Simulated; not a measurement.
RaF2:

```
Ra F
1.0
     0.00000    3.18400    3.18400
     3.18400    0.00000    3.18400
     3.18400    3.18400    0.00000
Ra F
1 2
Direct
  0.00000 0.00000 0.00000
  0.75000 0.75000 0.75000
  0.25000 0.25000 0.25000
```

Base run:

```yaml
Program: an electronic-structure code
Functional: PBE
Potentials_or_basis: all-electron LAPW, scalar-relativistic
Cutoff: 196 eV
Density_cutoff: 782 eV
Basis_error_allowed: 0.002 eV/atom
k_mesh: 7 × 7 × 7
Occupations: gaussian, width 0.1 eV
Spin: no spin polarisation
```

Its results: band gap on the k mesh 6.09 eV, indirect (least direct gap 6.24 eV); pressure 1.8 GPa.

**Question.** The run is repeated on the same cell with these changes: functional from PBE to PBEsol; occupations from gaussian, width 0.1 eV to gaussian, width 0.02 eV. What comes out?

**Answer.** Band gap on the k mesh 5.96 eV, indirect (least direct gap 6.11 eV); pressure -1.0 GPa.

Caveats: spin-orbit coupling is left out, which moves the levels of the heavy elements; an odd mesh through Γ misses points on the zone boundary, where band edges often lie.

Not every run made on this cell is shown here.

Wall-clock times with 3 atoms in the input: PBE single point, 2.9 s; PBEsol single point, 3.1 s. They ran on 2 threads of Intel Xeon 6975P-C (Granite Rapids). The times give a sense of scale, and aren't a controlled comparison. The hosts were shared with other jobs. The program was a development build.
